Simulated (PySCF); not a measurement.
# C₆H₁₀O: a tour of settings

Aim: see how C₆H₁₀O (`C=CC(=C)COC`) answers to the choice of functional, basis, grid and SCF options, and what happens with inputs that are wrong on purpose.

The runs use PySCF 2.14.0, with density-fitted response routines of our own; the level of theory stands in each step. All values are computed, except where a source is named. Atoms are numbered from 0 throughout.

1 further run of the same task is left out (it didn't finish).

## Step 1: The starting structure

17 atoms, charge 0, multiplicity 1; geometry from: GFN2-xTB.

Bonds of the start (Å): C0–C1 1.33, C1–C2 1.46, C2–C3 1.33, C2–C4 1.51, C4–O5 1.41, O5–C6 1.40, C0–H7 1.08, C0–H8 1.08, C1–H9 1.08, C3–H10 1.08, C3–H11 1.07, C4–H12 1.10, C4–H13 1.10, C6–H14 1.09, C6–H15 1.10, C6–H16 1.10.

## Step 2: TDDFT and polarisability: wB97X-D/def2-SVPD

Job settings and geometry (Å):

```
{"job": {"kind": "uv", "xc": "wB97X-D", "basis": "def2-SVPD", "nstates": 3, "ntriplets": 5, "tda": false, "scf": {"damp": 0.1, "guess": "atom"}}, "charge": 0, "multiplicity": 1}
C      0.569109    -2.550263    -0.350295
C      1.339436    -1.599063     0.165107
C      0.953841    -0.219845     0.430231
C      1.822202     0.645055     0.950481
C     -0.457241     0.187470     0.095004
O     -0.681195     1.541800     0.403601
C     -1.986101     1.955432     0.104034
H      0.943295    -3.546734    -0.512362
H     -0.456103    -2.381684    -0.631392
H      2.363584    -1.834497     0.426109
H      2.830861     0.352562     1.189134
H      1.541454     1.663271     1.147052
H     -0.640746     0.013491    -0.979399
H     -1.162442    -0.446854     0.659542
H     -2.051368     3.006710     0.377650
H     -2.729468     1.382873     0.674839
H     -2.206115     1.842306    -0.965968
```

With the program's defaults for keys left out, this is: TDDFT wB97X-D/def2-SVPD, vertical, gas phase, core orbitals frozen in the response.

Launch:

```
OMP_NUM_THREADS=1 python probes_run.py task.json out
```

One launch serves the whole session: the jobs run in the order shown.

Output:

```text
damping 0.10 in the first 6 cycles
final grid: 132176 points
cycle   1  E = -309.3074365750  dE =  2.344e+00  |g| = 8.887e-01  |ddm| = 1.117e+01
cycle   2  E = -309.4170735110  dE = -1.096e-01  |g| = 6.443e-01  |ddm| = 4.285e+00
cycle   3  E = -309.4439307415  dE = -2.686e-02  |g| = 5.699e-01  |ddm| = 1.974e+00
cycle   4  E = -309.4469796091  dE = -3.049e-03  |g| = 5.580e-01  |ddm| = 1.350e+00
cycle   5  E = -309.4493700320  dE = -2.390e-03  |g| = 5.582e-01  |ddm| = 1.127e+00
cycle   6  E = -309.4163525194  dE =  3.302e-02  |g| = 6.954e-01  |ddm| = 1.206e+00
cycle   7  E = -309.3780935034  dE =  3.826e-02  |g| = 8.513e-01  |ddm| = 1.479e+00
cycle   8  E = -309.5035524635  dE = -1.255e-01  |g| = 1.943e-02  |ddm| = 8.237e-01
cycle   9  E = -309.5036005293  dE = -4.807e-05  |g| = 1.340e-02  |ddm| = 7.030e-02
cycle  10  E = -309.5036447446  dE = -4.422e-05  |g| = 1.410e-03  |ddm| = 2.725e-02
cycle  11  E = -309.5036454193  dE = -6.747e-07  |g| = 5.494e-04  |ddm| = 5.808e-03
cycle  12  E = -309.5036455199  dE = -1.006e-07  |g| = 1.251e-04  |ddm| = 1.845e-03
cycle  13  E = -309.5036455256  dE = -5.632e-09  |g| = 6.396e-05  |ddm| = 4.836e-04
cycle  14  E = -309.5036455267  dE = -1.130e-09  |g| = 1.261e-05  |ddm| = 1.856e-04
cycle  15  E = -309.5036455268  dE = -5.571e-11  |g| = 3.499e-06  |ddm| = 4.977e-05
converged SCF energy = -309.5036455268

Static polarisability (au): isotropic 81.492, principal 56.874 83.180 104.422

Singlet excitations
state   eV       nm        f      main configurations
  1   5.9367    208.8   0.59209   H->L 0.97
  2   6.5241    190.0   0.02466   H-1->L 0.96
  3   6.9767    177.7   0.00380   H->L+1 0.57, H->L+2 0.35

Triplet excitations (Tamm-Dancoff, eV): 3.4048 5.1588 6.5810 6.9742 7.0007
```

Wall time 69 s (1 thread of Intel Xeon Platinum 8259CL at 2.50GHz, shared host); peak memory 0.92 GiB.

Frontier orbitals and where they lie:

| orbital | eV | atoms |
| --- | --- | --- |
| HOMO−3 | -11.16 | O5 43 %, C4 13 %, C6 9 % |
| HOMO−2 | -11.02 | C1 26 %, C2 20 %, C0 17 % |
| HOMO−1 | -9.50 | O5 57 %, C4 10 %, C6 9 % |
| HOMO | -8.54 | C3 26 %, C0 23 %, C2 21 % |
| LUMO | 0.97 | C3 24 %, C0 23 %, C1 17 % |
| LUMO+1 | 2.34 | C6 22 %, C4 12 %, C0 8 % |
| LUMO+2 | 2.82 | C0 18 %, C6 14 %, C1 13 % |

With each of the 3 states as a Gaussian band of 0.4 eV half-width at 1/e, the curve within the window shown has maxima at 208 nm (ε 24,000) L/(mol cm). Beyond the last state computed it falls off for lack of states. The curve at chosen wavelengths:

| nm | ε (L/mol/cm) |
| --- | --- |
| 170 | 117 |
| 172 | 178 |
| 175 | 310 |
| 177 | 435 |
| 180 | 710 |
| 182 | 983 |
| 185 | 1640 |
| 187 | 2349 |
| 190 | 4061 |
| 192 | 5768 |
| 194 | 7978 |
| 197 | 12110 |
| 199 | 15164 |
| 202 | 19529 |
| 204 | 21858 |
| 207 | 23870 |
| 209 | 24042 |
| 211 | 23289 |
| 214 | 20725 |
| 216 | 18365 |
| 219 | 14425 |
| 221 | 11828 |
| 224 | 8335 |
| 226 | 6389 |
| 229 | 4098 |
| 231 | 2964 |

Leading natural transition orbitals of singlet state 1: the hole lies on C0, C3 about 26 % each; C2 18 %; C1 12 %; the particle on C0, C1, C3 about 17 % each; C2 13 %; 4 H atoms about 7 % each.

Further results of this job:

| property | computed |
| --- | --- |
| dipole moment (D) | 1.22 |
| polarisability (Å³) | 12.08 |
| HOMO–LUMO gap (eV) | 9.51 |
| −ε(HOMO) (eV) | 8.54 |

The fields below are evaluated on a grid from the run's orbitals.

Frontier orbitals at wB97X-D/def2-SVPD, with the share of their density that lies nearest to each atom:

| orbital | energy (eV) | lies on |
| --- | --- | --- |
| HOMO | -8.54 | C0, C3 about 26 % each; C2 18 %; C1 12 % |
| LUMO | 0.97 | C0, C3 about 20 % each; C1, C2 about 15 % each; 4 H atoms about 6 % each |

ELF in a plane through or near 13 of the atoms.

Values, 10 rows by 14 columns:
```
0.00 0.00 0.00 0.00 0.00 0.00 0.00 0.00 0.00 0.00 0.00 0.00 0.00 0.00
0.00 0.00 0.00 0.00 0.00 0.05 0.01 0.01 0.00 0.00 0.00 0.00 0.00 0.00
0.00 0.00 0.00 0.00 0.71 1.00 0.55 0.98 0.82 0.00 0.00 0.00 0.00 0.00
0.00 0.00 0.00 0.07 0.02 0.83 0.86 0.95 0.04 0.18 0.00 0.02 0.00 0.00
0.00 0.00 0.19 0.99 0.99 0.67 0.52 0.30 0.75 0.76 0.63 1.00 0.72 0.00
0.00 0.00 0.00 0.09 0.53 0.52 0.50 0.60 0.67 0.70 0.25 0.89 0.33 0.00
0.00 0.00 0.84 0.99 0.35 0.81 0.06 0.39 0.12 0.14 0.41 0.03 0.00 0.00
0.00 0.00 0.70 0.97 0.39 1.00 0.73 0.01 0.01 0.01 0.02 0.00 0.00 0.00
0.00 0.00 0.00 0.00 0.00 0.05 0.00 0.00 0.00 0.00 0.00 0.00 0.00 0.00
0.00 0.00 0.00 0.00 0.00 0.00 0.00 0.00 0.00 0.00 0.00 0.00 0.00 0.00
```
The map spans 12.4 Å across and 10.4 Å up, centred on the molecule. Atoms in the plane (x, y in Å): C0 (-2.3, -1.3), C1 (-2.1, 0.0), C2 (-0.8, 0.6), C3 (-0.7, 2.0), C4 (0.4, -0.3), O5 (1.6, 0.5), C6 (2.8, -0.3), H7 (-3.3, -1.7), H8 (-1.5, -2.0), H9 (-2.9, 0.7), H10 (-1.5, 2.6), H11 (0.3, 2.4), H14 (3.6, 0.4).

On the surface of density 0.002 e/bohr³ the electrostatic potential runs from -1.22 V near O5 to 0.78 V near H8.

## Step 3: Ultraviolet spectrum: OLYP/pcSseg-1

Settings changed since step 2:

```diff
@@ -1,2 +1,2 @@
-{"job": {"kind": "uv", "xc": "wB97X-D", "basis": "def2-SVPD", "nstates": 3, "ntriplets": 5, "tda": false, "scf": {"damp": 0.1, "guess": "atom"}}, "charge": 0, "multiplicity": 1}
+{"job": {"kind": "uv", "xc": "OLYP", "basis": "pcSseg-1", "nstates": 3, "ntriplets": 0, "tda": false, "scf": {"diis": false, "max_cycle": 66}}, "charge": 0, "multiplicity": 1}
 C      0.569109    -2.550263    -0.350295
```

With the program's defaults for keys left out, this is: TDDFT OLYP/pcSseg-1, vertical, gas phase, core orbitals frozen in the response.

Output:

```text
final grid: 132176 points
cycle   1  E = -309.5347968317  dE =  6.424e-01  |g| = 7.237e-01  |ddm| = 3.722e+00
cycle   2  E = -309.2606762908  dE =  2.741e-01  |g| = 1.338e+00  |ddm| = 2.580e+00
cycle   3  E = -308.5285714082  dE =  7.321e-01  |g| = 2.439e+00  |ddm| = 3.395e+00
cycle   4  E = -298.9501422231  dE =  9.578e+00  |g| = 4.701e+00  |ddm| = 2.048e+01
cycle   5  E = -233.6594334122  dE =  6.529e+01  |g| = 1.727e+01  |ddm| = 2.599e+01
cycle   6  E = -87.6858359182  dE =  1.460e+02  |g| = 2.235e+01  |ddm| = 8.863e+01
cycle   7  E = -29.6481723209  dE =  5.804e+01  |g| = 2.403e+01  |ddm| = 8.950e+01
cycle   8  E = 85.8238133838  dE =  1.155e+02  |g| = 2.487e+01  |ddm| = 3.570e+01
cycle   9  E = 70.6631141025  dE = -1.516e+01  |g| = 2.935e+01  |ddm| = 3.703e+01
cycle  10  E = 57.1405106481  dE = -1.352e+01  |g| = 2.387e+01  |ddm| = 3.021e+01
[... 46 cycles left out ...]
cycle  57  E = 71.2706850828  dE =  1.874e+01  |g| = 2.810e+01  |ddm| = 2.496e+01
cycle  58  E = 52.5329487895  dE = -1.874e+01  |g| = 2.284e+01  |ddm| = 2.496e+01
cycle  59  E = 71.2706850828  dE =  1.874e+01  |g| = 2.810e+01  |ddm| = 2.496e+01
cycle  60  E = 52.5329487895  dE = -1.874e+01  |g| = 2.284e+01  |ddm| = 2.496e+01
cycle  61  E = 71.2706850828  dE =  1.874e+01  |g| = 2.810e+01  |ddm| = 2.496e+01
cycle  62  E = 52.5329487895  dE = -1.874e+01  |g| = 2.284e+01  |ddm| = 2.496e+01
cycle  63  E = 71.2706850828  dE =  1.874e+01  |g| = 2.810e+01  |ddm| = 2.496e+01
cycle  64  E = 52.5329487895  dE = -1.874e+01  |g| = 2.284e+01  |ddm| = 2.496e+01
cycle  65  E = 71.2706850828  dE =  1.874e+01  |g| = 2.810e+01  |ddm| = 2.496e+01
cycle  66  E = 52.5329487895  dE = -1.874e+01  |g| = 2.284e+01  |ddm| = 2.496e+01
SCF not converged, last energy = 52.5329487895
```

Wall time 2.5 min (1 thread of Intel Xeon Platinum 8259CL at 2.50GHz, shared host); peak memory 0.75 GiB.

**What went wrong.** The SCF swings between two densities 18.74 Eh apart: plain iteration without DIIS overshoots. Cure: turn DIIS on. Numbers printed on the way are no properties of the molecule.

## Step 4: Indirect couplings: PBE0/pcSseg-0

Settings changed since step 3:

```diff
@@ -1,2 +1,2 @@
-{"job": {"kind": "uv", "xc": "OLYP", "basis": "pcSseg-1", "nstates": 3, "ntriplets": 0, "tda": false, "scf": {"diis": false, "max_cycle": 66}}, "charge": 0, "multiplicity": 1}
+{"job": {"kind": "j", "xc": "PBE0", "basis": "pcSseg-0", "scf": {"damp": 0.2}}, "charge": 0, "multiplicity": 1}
 C      0.569109    -2.550263    -0.350295
```

With the program's defaults for keys left out, this is: PBE0/pcSseg-0 indirect spin-spin coupling, non-relativistic, gas phase.

Output:

```text
damping 0.20 in the first 6 cycles
final grid: 132176 points
cycle   1  E = -308.6911163406  dE =  7.918e-01  |g| = 4.993e-01  |ddm| = 4.028e+00
cycle   2  E = -308.7033643984  dE = -1.225e-02  |g| = 4.697e-01  |ddm| = 1.034e+00
cycle   3  E = -308.7033248431  dE =  3.956e-05  |g| = 4.734e-01  |ddm| = 8.925e-01
cycle   4  E = -308.6961666427  dE =  7.158e-03  |g| = 4.930e-01  |ddm| = 9.309e-01
cycle   5  E = -308.6856356350  dE =  1.053e-02  |g| = 5.359e-01  |ddm| = 1.009e+00
cycle   6  E = -308.5738239642  dE =  1.118e-01  |g| = 8.714e-01  |ddm| = 1.465e+00
cycle   7  E = -308.2933545366  dE =  2.805e-01  |g| = 1.420e+00  |ddm| = 2.277e+00
cycle   8  E = -308.7432571340  dE = -4.499e-01  |g| = 9.064e-02  |ddm| = 1.359e+00
cycle   9  E = -308.7440123418  dE = -7.552e-04  |g| = 6.442e-02  |ddm| = 1.517e-01
cycle  10  E = -308.7450995179  dE = -1.087e-03  |g| = 6.231e-03  |ddm| = 7.079e-02
cycle  11  E = -308.7451080708  dE = -8.553e-06  |g| = 2.716e-03  |ddm| = 8.698e-03
cycle  12  E = -308.7451098832  dE = -1.812e-06  |g| = 8.008e-04  |ddm| = 3.388e-03
cycle  13  E = -308.7451100499  dE = -1.667e-07  |g| = 1.902e-04  |ddm| = 1.291e-03
cycle  14  E = -308.7451100610  dE = -1.115e-08  |g| = 3.618e-05  |ddm| = 3.533e-04
cycle  15  E = -308.7451100614  dE = -3.479e-10  |g| = 9.636e-06  |ddm| = 4.769e-05
converged SCF energy = -308.7451100614

Indirect spin-spin couplings (Hz)
  i      j    bonds     total        FC       PSO       DSO        SD
  0 C    1 C    1    166.994   176.419    -9.594     0.169         -
  0 C    2 C    2    -13.399   -13.403     0.027    -0.022         -
  0 C    3 C    3     18.861    18.241     0.712    -0.092         -
  0 C    4 C    3      7.069     7.053    -0.020     0.036         -
  0 C    5 O    4      0.169     0.139     0.004     0.026         -
  0 C    7 H    1    176.967   175.680     0.602     0.684         -
  0 C    8 H    1    167.431   166.033     0.639     0.759         -
  0 C    9 H    2     -9.991    -8.037    -1.483    -0.471         -
  0 C   10 H    4     -3.470    -3.443     0.259    -0.286         -
  0 C   11 H    4     -2.280    -2.147     0.231    -0.363         -
  0 C   12 H    4     -1.788    -1.780    -0.186     0.178         -
  0 C   13 H    4     -1.796    -1.788    -0.185     0.177         -
  1 C    2 C    1    125.710   128.038    -2.600     0.272         -
  1 C    3 C    2    -10.843   -10.933     0.110    -0.020         -
  1 C    4 C    2      5.612     5.698    -0.119     0.033         -
  1 C    5 O    3     -3.330    -3.366     0.007     0.030         -
  1 C    6 C    4      0.262     0.291     0.029    -0.058         -
  1 C    7 H    2    -10.344    -8.305    -1.570    -0.469         -
  1 C    8 H    2    -10.709    -8.575    -1.691    -0.443         -
  1 C    9 H    1    169.968   168.463     0.519     0.986         -
  1 C   10 H    3     11.920    11.971    -0.126     0.075         -
  1 C   11 H    3     14.846    15.171     0.123    -0.448         -
  1 C   12 H    3      2.858     2.988    -0.194     0.065         -
  1 C   13 H    3      2.855     2.984    -0.194     0.065         -
  1 C   15 H    5     -0.165    -0.053     0.042    -0.154         -
  1 C   16 H    5     -0.164    -0.053     0.042    -0.154         -
  2 C    3 C    1    175.246   184.397    -9.373     0.222         -
  2 C    4 C    1    103.876   104.916    -1.341     0.300         -
  2 C    5 O    2    -14.508   -14.631     0.151    -0.028         -
  2 C    6 C    3     10.001    10.090    -0.011    -0.077         -
  2 C    7 H    3     14.163    14.521     0.056    -0.414         -
  2 C    8 H    3     10.133    10.252    -0.167     0.048         -
  2 C    9 H    2     -2.403    -1.775    -0.522    -0.106         -
  2 C   10 H    2     -8.672    -6.616    -1.709    -0.347         -
  2 C   11 H    2    -12.006    -9.994    -1.709    -0.303         -
  2 C   12 H    2    -12.037   -12.110    -0.030     0.103         -
  2 C   13 H    2    -12.051   -12.124    -0.030     0.104         -
  2 C   15 H    4     -0.577    -0.421     0.047    -0.204         -
  2 C   16 H    4     -0.577    -0.420     0.047    -0.204         -
  3 C    4 C    2     -8.044    -7.822    -0.211    -0.011         -
  3 C    5 O    3     -9.891   -10.031     0.166    -0.025         -
  3 C    6 C    4     -0.376    -0.283    -0.022    -0.071         -
  3 C    7 H    4     -3.729    -3.627     0.225    -0.328         -
  3 C    8 H    4     -4.126    -4.047     0.240    -0.320         -
  3 C    9 H    3      6.788     7.016    -0.281     0.052         -
  3 C   10 H    1    171.221   170.023     0.419     0.779         -
  3 C   11 H    1    179.418   178.330     0.267     0.821         -
  3 C   12 H    3      7.662     7.959     0.050    -0.347         -
  3 C   13 H    3      7.652     7.949     0.050    -0.347         -
  3 C   14 H    5     -0.248    -0.075     0.006    -0.179         -
  4 C    5 O    1     24.902    25.241    -0.184    -0.156         -
  4 C    6 C    2     -2.923    -2.557    -0.341    -0.024         -
  4 C    7 H    4     -0.846    -0.727     0.131    -0.250         -
  4 C    8 H    4     -0.282    -0.644    -0.047     0.410         -
  4 C    9 H    3      6.468     6.684     0.157    -0.373         -
  4 C   10 H    3      9.170     9.497     0.106    -0.432         -
  4 C   11 H    3      6.810     6.819    -0.038     0.029         -
  4 C   12 H    1    145.125   143.267     0.634     1.224         -
  4 C   13 H    1    145.142   143.284     0.634     1.224         -
  4 C   14 H    3     12.862    13.298     0.136    -0.572         -
  4 C   15 H    3      1.889     1.937    -0.070     0.022         -
  4 C   16 H    3      1.895     1.943    -0.071     0.023         -
  5 O    6 C    1     25.497    26.067    -0.441    -0.129         -
  5 O    7 H    5      0.156     0.080    -0.065     0.141         -
  5 O    9 H    4     -1.273    -1.353    -0.074     0.154         -
  5 O   10 H    4     -1.070    -1.156    -0.070     0.156         -
  5 O   11 H    4      0.226     0.419     0.085    -0.279         -
  5 O   12 H    2     -3.441    -2.990    -0.503     0.052         -
  5 O   13 H    2     -3.437    -2.985    -0.504     0.052         -
  5 O   14 H    2    -12.396   -11.695    -0.757     0.056         -
  5 O   15 H    2     -3.405    -2.848    -0.669     0.113         -
  5 O   16 H    2     -3.408    -2.852    -0.668     0.112         -
  6 C    9 H    5      0.411     0.565     0.120    -0.274         -
  6 C   10 H    5     -0.201     0.007     0.119    -0.327         -
  6 C   11 H    5     -0.191    -0.040     0.042    -0.193         -
  6 C   12 H    3      1.824     1.851    -0.033     0.007         -
  6 C   13 H    3      1.822     1.848    -0.033     0.006         -
  6 C   14 H    1    160.624   159.151     0.644     0.830         -
  6 C   15 H    1    143.754   142.173     0.716     0.865         -
  6 C   16 H    1    143.705   142.123     0.716     0.865         -
  7 H    8 H    2     -6.753    -5.124     1.540    -3.168         -
  7 H    9 H    3      8.677     9.389    -0.225    -0.487         -
  7 H   10 H    5      0.745     1.249     0.333    -0.837         -
  7 H   11 H    5      0.789     1.573     0.535    -1.320         -
  7 H   14 H    7     -0.519    -0.006     0.338    -0.851         -
  7 H   15 H    7     -0.347    -0.005     0.240    -0.582         -
  7 H   16 H    7     -0.346    -0.005     0.240    -0.581         -
  8 H    9 H    3     10.265    12.686     0.704    -3.125         -
  8 H   10 H    5      0.387     1.150     0.499    -1.262         -
  8 H   11 H    5      0.530     1.214     0.452    -1.137         -
  8 H   12 H    5      1.644     0.462    -0.929     2.111         -
  8 H   13 H    5      1.638     0.462    -0.924     2.100         -
  8 H   14 H    7     -0.415    -0.006     0.271    -0.679         -
  9 H   11 H    4     -1.776    -0.768     0.577    -1.586         -
  9 H   12 H    4     -1.585    -0.759     0.595    -1.420         -
  9 H   13 H    4     -1.585    -0.760     0.594    -1.419         -
  9 H   14 H    6     -0.508     0.058     0.391    -0.957         -
  9 H   15 H    6     -0.528    -0.018     0.381    -0.890         -
  9 H   16 H    6     -0.528    -0.018     0.381    -0.891         -
 10 H   11 H    2     -5.882    -4.273     1.481    -3.090         -
 10 H   12 H    4     -3.328    -2.335     0.618    -1.611         -
 10 H   13 H    4     -3.333    -2.340     0.618    -1.612         -
 10 H   14 H    6     -0.545     0.064     0.342    -0.952         -
 10 H   15 H    6     -0.644     0.038     0.414    -1.096         -
 10 H   16 H    6     -0.644     0.038     0.414    -1.096         -
 11 H   12 H    4     -3.169    -2.387     0.448    -1.230         -
 11 H   13 H    4     -3.169    -2.387     0.448    -1.229         -
 11 H   15 H    6     -0.565     0.017     0.253    -0.835         -
 11 H   16 H    6     -0.565     0.017     0.254    -0.836         -
 12 H   13 H    2    -13.482   -13.039     0.806    -1.249         -
 12 H   14 H    4     -1.554    -0.403     0.598    -1.749         -
 12 H   15 H    4      0.340     0.732     0.173    -0.564         -
 12 H   16 H    4      0.997     0.164    -0.791     1.624         -
 13 H   14 H    4     -1.556    -0.404     0.599    -1.750         -
 13 H   15 H    4      0.991     0.162    -0.789     1.618         -
 13 H   16 H    4      0.340     0.732     0.172    -0.564         -
 14 H   15 H    2    -12.518   -11.150     0.976    -2.344         -
 14 H   16 H    2    -12.522   -11.154     0.976    -2.344         -
 15 H   16 H    2    -10.401    -9.190     0.917    -2.128         -
```

Run time: 18 s. Hardware: 1 thread of Intel Xeon Platinum 8259CL at 2.50GHz, shared host; peak memory 0.75 GiB.

The basis is not made for couplings: without tight functions at the nuclei these values are rough.

A choice of the couplings up to four bonds, sorted by the number of bonds, with means over like pairs; isotopes 13C, 1H, 17O:

| pair | bonds | J (Hz) | Fermi contact (Hz) | dihedral (°) |
| --- | --- | --- | --- | --- |
| C3–H11 | 1 | 179.4 | 178.3 | – |
| C0–H7 | 1 | 177.0 | 175.7 | – |
| C2–C3 | 1 | 175.2 | 184.4 | – |
| C3–H10 | 1 | 171.2 | 170.0 | – |
| C1–H9 | 1 | 170.0 | 168.5 | – |
| C0–H8 | 1 | 167.4 | 166.0 | – |
| C0–C1 | 1 | 167.0 | 176.4 | – |
| C6–H14 | 1 | 149.4 | 147.8 | – |
| C4–H12 | 1 | 145.1 | 143.3 | – |
| C2–O5 | 2 | -14.5 | -14.6 | – |
| H12–H13 | 2 | -13.5 | -13.0 | – |
| C0–C2 | 2 | -13.4 | -13.4 | – |
| C2–H12 | 2 | -12.0 | -12.1 | – |
| C2–H11 | 2 | -12.0 | -10.0 | – |
| H14–H15 | 2 | -11.8 | -10.5 | – |
| C1–C3 | 2 | -10.8 | -10.9 | – |
| C1–H8 | 2 | -10.7 | -8.6 | – |
| C1–H7 | 2 | -10.3 | -8.3 | – |
| C0–C3 | 3 | 18.9 | 18.2 | -180 |
| C1–H11 | 3 | 14.8 | 15.2 | 180 |
| C2–H7 | 3 | 14.2 | 14.5 | 180 |
| C1–H10 | 3 | 11.9 | 12.0 | 0 |
| H8–H9 | 3 | 10.3 | 12.7 | -180 |
| C2–H8 | 3 | 10.1 | 10.3 | 0 |
| C2–C6 | 3 | 10.0 | 10.1 | -180 |
| C3–O5 | 3 | -9.9 | -10.0 | 0 |
| C4–H10 | 3 | 9.2 | 9.5 | -180 |
| C3–H8 | 4 | -4.1 | -4.0 | – |
| C3–H7 | 4 | -3.7 | -3.6 | – |
| C0–H10 | 4 | -3.5 | -3.4 | – |
| H10–H12 | 4 | -3.3 | -2.3 | – |
| H11–H12 | 4 | -3.2 | -2.4 | – |
| C0–H11 | 4 | -2.3 | -2.1 | – |
| C0–H12 | 4 | -1.8 | -1.8 | – |
| H9–H11 | 4 | -1.8 | -0.8 | – |
| H9–H12 | 4 | -1.6 | -0.8 | – |

The spin-dipole term was not solved, so all couplings lack that part.

The response was solved for the nuclei of C, H alone, so couplings that need other nuclei can be missing.

Quadrupole couplings from the field gradients of the same density:

| atom | isotope | eQq/h (MHz) | η |
| --- | --- | --- | --- |
| O5 | 17O | 13.8 | 0.93 |

(Continued in part 2 of 2.)
